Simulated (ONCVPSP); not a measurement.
# S: generating and testing an ONCV potential

Aim: build the potential from the settings below, then test how well it stands in for the atom: other configurations, scattering, ghost states and the plane-wave cutoff that it needs.

Method: ONCVPSP 4.0.1.1 (patched build), PBEsol, scalar-relativistic.

**1. Starting point**

The settings as typed:

- element: sulfur (S, Z = 16)
- type: optimised norm-conserving Vanderbilt (ONCV)
- frozen core: [Ne]
- valence charge: 6
- reference configuration: 3s2 3p3.5 (charge +0.5)
- partial waves: 3s: rc 1.50 bohr, ncon 4, nbas 7, qcut 4.7 1/bohr, 3 projectors, debl 0.3 Ha; 3p: rc 1.55 bohr, ncon 4, nbas 8, qcut 6.1 1/bohr, 2 projectors, debl 0.6 Ha; d scattering state at 0.21 Ha: rc 1.20 bohr, ncon 3, nbas 7, qcut 7.5 1/bohr, 2 projectors, debl 2.8 Ha
- local potential: polynomial inside 1.05 bohr (lpopt 5, dvloc0 0 Ha)
- core correction: Teter function, fcfact 3.25, rcfact 1.15

**2. Generation**

Input file S.dat:

```
# ATOM AND REFERENCE CONFIGURATION
# atsym  z   nc   nv     iexc    psfile
  S 16.00    3    2  -116133      upf
#
#   n    l    f
    1    0    2.00
    2    0    2.00
    2    1    6.00
    3    0    2.00
    3    1    3.50
#
# PSEUDOPOTENTIAL AND OPTIMIZATION
# lmax
    2
#
#   l,   rc,      ep,       ncon, nbas, qcut
    0    1.50    0.00    4    7    4.70
    1    1.55    0.00    4    8    6.10
    2    1.20    0.21    3    7    7.50
#
# LOCAL POTENTIAL
# lloc, lpopt,  rc(5),   dvloc0
    4    5    1.05    0.00
#
# VANDERBILT-KLEINMAN-BYLANDER PROJECTORs
# l, nproj, debl
    0    3    0.30
    1    2    0.60
    2    2    2.80
#
# MODEL CORE CHARGE
# icmod, fcfact, rcfact
    3    3.25    1.15
#
# LOG DERIVATIVE ANALYSIS
# epsh1, epsh2, depsh
   -2.00    5.00    0.02
#
# OUTPUT GRID
# rlmax, drl
    6.00    0.01
#
# TEST CONFIGURATIONS
# ncnf
    4
# nvcnf
#   n    l    f
    2
    3    0    2.00
    3    1    4.00
#
    2
    3    0    2.00
    3    1    3.00
#
    2
    3    0    2.00
    3    1    2.00
#
    2
    3    0    2.00
    3    1    1.00
#
```

Started as:

```sh
$ oncvpsp.x < S.dat > S.out
```

Output in S.out (without the consistency checks and plot data):

```text
ONCVPSP  (Optimized Norm-Conservinng Vanderbilt PSeudopotential)
scalar-relativistic version 4.0.1.1, modified

#   n    l    f        energy (Ha)
    1    0    2.00    -8.8470084E+01
    2    0    2.00    -7.9671478E+00
    2    1    6.00    -5.9491177E+00
    3    0    2.00    -8.1491794E-01
    3    1    3.50    -4.2878640E-01

Reference configufation results
  iterations    23
  all-electron total energy (Ha)   -3.98235125D+02

Begin loop to  construct optimized pseudo wave functions
and semi-local pseudopoentials for all angular momenta

WARNING wellstate: negative energy specified for n= 4 l=  0
WARNING scattering state with energy  0.25000000
WARNING will be used for the first projector

   Wellstate for l =  0  n =  4
     eigenvalue =   0.2500
     asymptotic potential =   0.7500
     half-point radius =  4.0564

   Wellstate for l =  0  n =  5
     eigenvalue =   0.5500
     asymptotic potential =   1.0500
     half-point radius =  6.4023

Calculating optimized projector #   1

 for l=   0

    Fraction of norm inside rc  0.439988
    Optimizing pswf for qcut=   4.69 a_B^-1,  ecut=  10.99 Ha
    Residual kinetic energy error=  2.44D-03 Ha

    Energy error per electron        Cutoff
         Ha          eV             Ha
         0.01000     0.27211        8.53
         0.00100     0.02721       18.33
         0.00010     0.00272       47.04
         0.00001     0.00027       56.55

Calculating optimized projector #   2

 for l=   0

    Fraction of norm inside rc  0.116790
    Optimizing pswf for qcut=   4.69 a_B^-1,  ecut=  10.99 Ha
    Residual kinetic energy error=  1.49D-03 Ha

    Energy error per electron        Cutoff
         Ha          eV             Ha
         0.01000     0.27211        7.76
         0.00100     0.02721       11.75
         0.00010     0.00272       36.69
         0.00001     0.00027       73.44

Calculating optimized projector #   3

 for l=   0

    Fraction of norm inside rc  0.062528
    Optimizing pswf for qcut=   4.69 a_B^-1,  ecut=  10.99 Ha
    Residual kinetic energy error=  1.04D-03 Ha

    Energy error per electron        Cutoff
         Ha          eV             Ha
         0.01000     0.27211        7.00
         0.00100     0.02721       11.08
         0.00010     0.00272       23.54
         0.00001     0.00027       61.43

   Wellstate for l =  1  n =  4
     eigenvalue =   0.1712
     asymptotic potential =   0.6712
     half-point radius =  6.1767

Calculating optimized projector #   1

 for l=   1

    Fraction of norm inside rc  0.339277
    Optimizing pswf for qcut=   6.11 a_B^-1,  ecut=  18.67 Ha
    Residual kinetic energy error=  2.00D-05 Ha

    Energy error per electron        Cutoff
         Ha          eV             Ha
         0.01000     0.27211        4.16
         0.00100     0.02721        8.95
         0.00010     0.00272       15.71
         0.00001     0.00027       25.09

Calculating optimized projector #   2

 for l=   1

    Fraction of norm inside rc  0.095615
    Optimizing pswf for qcut=   6.11 a_B^-1,  ecut=  18.67 Ha
    Residual kinetic energy error=  1.80D-05 Ha

    Energy error per electron        Cutoff
         Ha          eV             Ha
         0.01000     0.27211        3.73
         0.00100     0.02721        5.69
         0.00010     0.00272       13.45
         0.00001     0.00027       42.28

   Wellstate for l =  2  n =  3
     eigenvalue =   0.2100
     asymptotic potential =   0.7100
     half-point radius =  3.1739

   Wellstate for l =  2  n =  5
     eigenvalue =   3.0100
     asymptotic potential =   3.5100
     half-point radius =  3.1473

Calculating optimized projector #   1

 for l=   2

    Fraction of norm inside rc  0.130073
    Optimizing pswf for qcut=   7.49 a_B^-1,  ecut=  28.02 Ha
    Residual kinetic energy error=  6.86D-04 Ha

    Energy error per electron        Cutoff
         Ha          eV             Ha
         0.01000     0.27211       18.19
         0.00100     0.02721       26.55
         0.00010     0.00272      108.52
         0.00001     0.00027      178.75

Calculating optimized projector #   2

 for l=   2

    Fraction of norm inside rc  0.112441
    Optimizing pswf for qcut=   7.49 a_B^-1,  ecut=  28.02 Ha
    Residual kinetic energy error=  5.09D-03 Ha

    Energy error per electron        Cutoff
         Ha          eV             Ha
         0.01000     0.27211       25.35
         0.00100     0.02721       34.75
         0.00010     0.00272       88.45
         0.00001     0.00027      146.78

Construct Vanderbilt / Kleinmman-Bylander projectors

B matrix Hermiticity error, ll=   0
   1   2    5.6357E-05
   1   3   -5.5888E-05
   2   3    7.7341E-06

  Orthonormal projector coefficients -6.5621E+01  8.0993E+00  1.2518E+00

B matrix Hermiticity error, ll=   1
   1   2    2.1192E-05

  Orthonormal projector coefficients  3.6402E+00  8.3291E-01

B matrix Hermiticity error, ll=   2
   1   2   -9.1512E-05

  Orthonormal projector coefficients -6.5366E+00 -2.1215E+00

Model core correction analysis
  based on d2Exc/dn_idn_j

d2excae - all-electron derivatives

   -3.731834D-02   -3.141656D-02
   -3.141771D-02   -2.957543D-02

d2excps - pseudofunction derivatives with no core correction

   -4.003356D-02   -3.343632D-02
   -3.343790D-02   -3.097435D-02

rms 2nd derivative error    2.091051E-03

rmatch, rhocmatch    0.9246    1.9335

Teter function model core charge with specified parameters

d2excps - pseudofunction derivatives with core correction

   -3.824607D-02   -3.230183D-02
   -3.230327D-02   -3.024343D-02

rms 2nd derivative error    8.477642E-04

Pseudoatom total energy   -9.909884

Diagnostic tests using Vanderbilt-Kleinman-Bylander pseudopotentials
  1 or more projectors used as specified by nproj input data

   l    rcore       rmatch      e in        delta e   norm test  slope test

   0   1.5011057   1.5466825  -0.8149179  -0.0000058   1.0000409   1.0000698
   0   1.5011057   1.5466825   0.2500000   0.0000014   1.0001390   1.0001390
   0   1.5011057   1.5466825   0.5500000   0.0000015   1.0001562   1.0001562

   1   1.5559626   1.6032050  -0.4287864  -0.0000006   1.0000319   1.0001636
   1   1.5559626   1.6032050   0.1712136   0.0000039   1.0001046   1.0001046

   2   1.2030564   1.2395838   0.2100000  -0.0003600   1.0000521   1.0000521
   2   1.2030564   1.2395838   3.0100000  -0.0001009   1.0001640   1.0001640

 Testing for bound ghosts
   n   l    E NL Schr. Eq   E Basis Diag.   E Cutoff

       0                       -7.569280    115.80  WARNING - GHOST(-)
   1   0       -0.814924       -0.811327    115.80

   2   1       -0.428787       -0.417104    124.31

   3   2       -0.025418        0.243808    176.78

 Testing for highly-localized positive-energy ghosts
       l    <radius>/rc     E Basis Diag.   E Cutoff

       0        0.720734        8.973670    115.80  WARNING - GHOST(+)

Test configuration 0

   n   l     f        eae           eps        diff
   1   0  2.0000  -88.47008385
   2   0  2.0000   -7.96714782
   2   1  6.0000   -5.94911772
   3   0  2.0000   -0.81491794   -0.81492369   -5.75D-06
   3   1  3.5000   -0.42878640   -0.42878705   -6.49D-07

    Total energies and differences
      AE_ref= -3.98235125D+02  AE_tst= -3.98235125D+02  dif=  0.00D+00
      PS_ref= -9.90988414D+00  PS_tst= -9.90988414D+00  dif= -3.55D-15
      PSP excitation error=  3.55D-15

Test configuration 1

   n   l     f        eae           eps        diff
   1   0  2.0000  -88.26247830
   2   0  2.0000   -7.76298304
   2   1  6.0000   -5.74458307
   3   0  2.0000   -0.63187900   -0.63190749   -2.85D-05
   3   1  4.0000   -0.25645142   -0.25646654   -1.51D-05

    Total energies and differences
      AE_ref= -3.98235125D+02  AE_tst= -3.98405760D+02  dif= -1.71D-01
      PS_ref= -9.90988414D+00  PS_tst= -1.00805386D+01  dif= -1.71D-01
      PSP excitation error=  1.89D-05

Test configuration 2

   n   l     f        eae           eps        diff
   1   0  2.0000  -88.70235913
   2   0  2.0000   -8.19387787
   2   1  6.0000   -6.17642025
   3   0  2.0000   -1.01275304   -1.01267119    8.18D-05
   3   1  3.0000   -0.61576760   -0.61568248    8.51D-05

    Total energies and differences
      AE_ref= -3.98235125D+02  AE_tst= -3.97974570D+02  dif=  2.61D-01
      PS_ref= -9.90988414D+00  PS_tst= -9.64932817D+00  dif=  2.61D-01
      PSP excitation error= -1.03D-06

Test configuration 3

   n   l     f        eae           eps        diff
   1   0  2.0000  -89.23418351
   2   0  2.0000   -8.70741313
   2   1  6.0000   -6.69178407
   3   0  2.0000   -1.44498303   -1.44436459    6.18D-04
   3   1  2.0000   -1.02662573   -1.02595988    6.66D-04

    Total energies and differences
      AE_ref= -3.98235125D+02  AE_tst= -3.97157223D+02  dif=  1.08D+00
      PS_ref= -9.90988414D+00  PS_tst= -8.83224616D+00  dif=  1.08D+00
      PSP excitation error=  2.64D-04

Test configuration 4

   n   l     f        eae           eps        diff
   1   0  2.0000  -89.84911961
   2   0  2.0000   -9.29321392
   2   1  6.0000   -7.28043621
   3   0  2.0000   -1.91719785   -1.91524942    1.95D-03
   3   1  1.0000   -1.47860805   -1.47644322    2.16D-03

    Total energies and differences
      AE_ref= -3.98235125D+02  AE_tst= -3.95907754D+02  dif=  2.33D+00
      PS_ref= -9.90988414D+00  PS_tst= -7.58402054D+00  dif=  2.33D+00
      PSP excitation error=  1.51D-03
```

Wall time 5.2 s (1 thread of Neoverse-N1, shared host).

The projector energies used in the s channel were -0.815, 0.250, 0.550 Ha; the program set a typed value aside.

Partial waves on a coarse radial grid (AE all-electron, PS pseudo):

```tsv
r (bohr)	3p AE	3p PS	3s AE	3s PS
0.078	-0.1216	0.0046	0.1780	0.0209
0.155	-0.2690	0.0182	-0.0995	0.0447
0.232	-0.3397	0.0404	-0.3253	0.0742
0.310	-0.3322	0.0713	-0.4126	0.1113
0.388	-0.2676	0.1101	-0.3799	0.1558
0.465	-0.1701	0.1555	-0.2715	0.2065
0.542	-0.0564	0.2069	-0.1232	0.2632
0.620	0.0633	0.2639	0.0414	0.3261
0.698	0.1796	0.3241	0.2030	0.3942
0.775	0.2861	0.3849	0.3495	0.4655
0.852	0.3820	0.4452	0.4777	0.5390
0.930	0.4671	0.5042	0.5869	0.6129
1.008	0.5399	0.5595	0.6752	0.6822
1.085	0.5999	0.6089	0.7427	0.7420
1.162	0.6485	0.6518	0.7920	0.7897
1.240	0.6869	0.6878	0.8255	0.8239
1.318	0.7154	0.7155	0.8442	0.8437
1.395	0.7348	0.7348	0.8505	0.8504
1.472	0.7466	0.7465	0.8467	0.8467
1.550	0.7517	0.7517	0.8344	0.8344
1.628	0.7510	0.7510	0.8153	0.8153
1.705	0.7455	0.7454	0.7912	0.7912
1.782	0.7358	0.7358	0.7632	0.7631
1.860	0.7226	0.7226	0.7318	0.7318
1.938	0.7066	0.7065	0.6985	0.6985
2.015	0.6885	0.6885	0.6644	0.6644
```

Densities times 4π (e/bohr³); a dash where the program caps the true core:

```tsv
r (bohr)	pseudo valence	true core	model core
0.078	0.1556	–	6.178
0.232	0.3107	–	5.402
0.388	0.6039	–	4.102
0.542	0.9815	–	2.703
0.698	1.393	–	1.509
0.852	1.756	3.441	0.7082
1.008	1.994	0.9996	0.2643
1.162	2.025	0.2957	0.07524
1.318	1.851	0.08635	0.01357
1.472	1.562	0.02581	0.0009974
1.628	1.246	0.007634	2.069e-05
1.782	0.9635	0.002306	0.000132
1.938	0.725	0.0006919	4.749e-05
```

**3. Transferability, from the output's test configurations**

Energies count from the reference configuration 3s2 3p3.5; the error is all-electron less pseudo.

| valence configuration | charge | ΔE all-electron (eV) | error AE − PS (meV) |
| --- | --- | --- | --- |
| 3s2 3p4 | 0 | -4.643 | +0.5 |
| 3s2 3p3 | +1 | 7.090 | 0.0 |
| 3s2 3p2 | +2 | 29.331 | +7.2 |
| 3s2 3p1 | +3 | 63.331 | +41 |

**4. Logarithmic derivatives**

Taken from the files of the generation run. The phase is arctan(r·R′/R) of the radial function R, unwrapped, with energies in Ha. A pole is an energy at which the radial function vanishes at the test radius. The pseudo phase is shifted by a multiple of π to meet the all-electron one at the reference energy. Levels narrower than the energy grid can be missing from the poles. The last column is the largest difference on the grid between −0.5 and +0.5 Ha.

```tsv
channel	radius (bohr)	reference (Ha)	poles AE	poles PS	window around the reference with phases within 0.05 rad (Ha)	largest difference near zero (rad)
s	1.52	-0.81	1.90	1.90	the whole range	0.000
p	1.57	-0.43	2.09	2.08	below 4.0	0.000
d	1.22	0.21	4.48	4.48	the whole range	0.000
```

Phases (rad) along the scan:

```tsv
E (Ha)	d AE	d PS	p AE	p PS
-1.98	0.930	0.930	0.854	0.853
-1.62	0.847	0.847	0.649	0.649
-1.26	0.735	0.735	0.311	0.310
-0.90	0.584	0.584	-0.182	-0.182
-0.54	0.377	0.377	-0.664	-0.664
-0.18	0.106	0.106	-0.988	-0.988
0.18	-0.211	-0.211	-1.185	-1.185
0.54	-0.521	-0.522	-1.311	-1.311
0.90	-0.778	-0.778	-1.398	-1.398
1.26	-0.971	-0.971	-1.463	-1.463
1.62	-1.113	-1.113	-1.514	-1.515
1.98	-1.219	-1.219	-1.558	-1.560
2.34	-1.301	-1.301	-1.598	-1.600
2.70	-1.366	-1.366	-1.636	-1.641
3.06	-1.419	-1.419	-1.675	-1.683
3.42	-1.464	-1.464	-1.717	-1.732
3.78	-1.504	-1.504	-1.766	-1.795
4.14	-1.539	-1.539	-1.827	-1.887
4.50	-1.572	-1.572	-1.912	-2.044
4.86	-1.604	-1.604	-2.041	-2.383
```

**5. Plane-wave cutoff and ghosts**

From the same output: the cutoffs (Ha) at which the residual kinetic energy of the hardest occupied pseudo-wave falls to 1 and 0.1 mHa per electron are 18 Ha and 47 Ha.

The program's own ghost test: GHOST(-) flagged for s at -206.0 eV; GHOST(+) flagged for s at 244.2 eV.

Cutoff (Ha) at which the first wave of each channel reaches a given error (Ha per electron):

```tsv
error	s	p	d
1.0e-02	8.5	4.2	18.2
3.2e-03	10.6	5.3	22.3
1.0e-03	18.3	8.9	26.6
3.2e-04	38.6	13.2	41.8
1.0e-04	47.0	15.7	108.5
3.2e-05	52.2	17.8	131.3
1.0e-05	56.5	25.1	178.7
```

**6. Outcome**

| quantity | value |
| --- | --- |
| cutoffs for 1 and 0.1 mHa per electron, occupied waves | 18 Ha and 47 Ha |
| bound ghosts | s at -205.97 eV |
| GHOST(+) flags | s at 244 eV |
| largest test error (AE − PS) | +41 meV, for 3s2 3p1 |
| largest phase difference near zero energy, channels read | 0.000 rad |
| rms error of d²Exc/dn², without and with the model core | 2.09 and 0.85 mHa |
| projector energies reset by the program | s: -0.815, 0.250, 0.550 Ha |

**Reading.** A bound ghost (s) makes it unfit for use: electrons can fall into a state that the atom doesn't have. Close by lies the frozen 2s level (-216.8 eV). By total energies transferability is fair: the largest error is 41 meV on 63.3 eV, for 3s2 3p1. That test lies far up in energy; among those under 40 eV, nearer to bonding, the largest error is 7.2 meV. The potential is of middling hardness: the looser tolerance needs 18 Ha. The tighter tolerance needs 47 Ha, and converged work needs a cutoff nearer that. At the looser tolerance the 3s wave is the slowest; 3p needs 9 Ha. That counts occupied waves only; other projectors can need more. Near zero energy the phases of the channels with partial waves agree within 0.001 rad. The program also flags highly localised states, GHOST(+) (s). All of this concerns the isolated atom, not yet a solid.
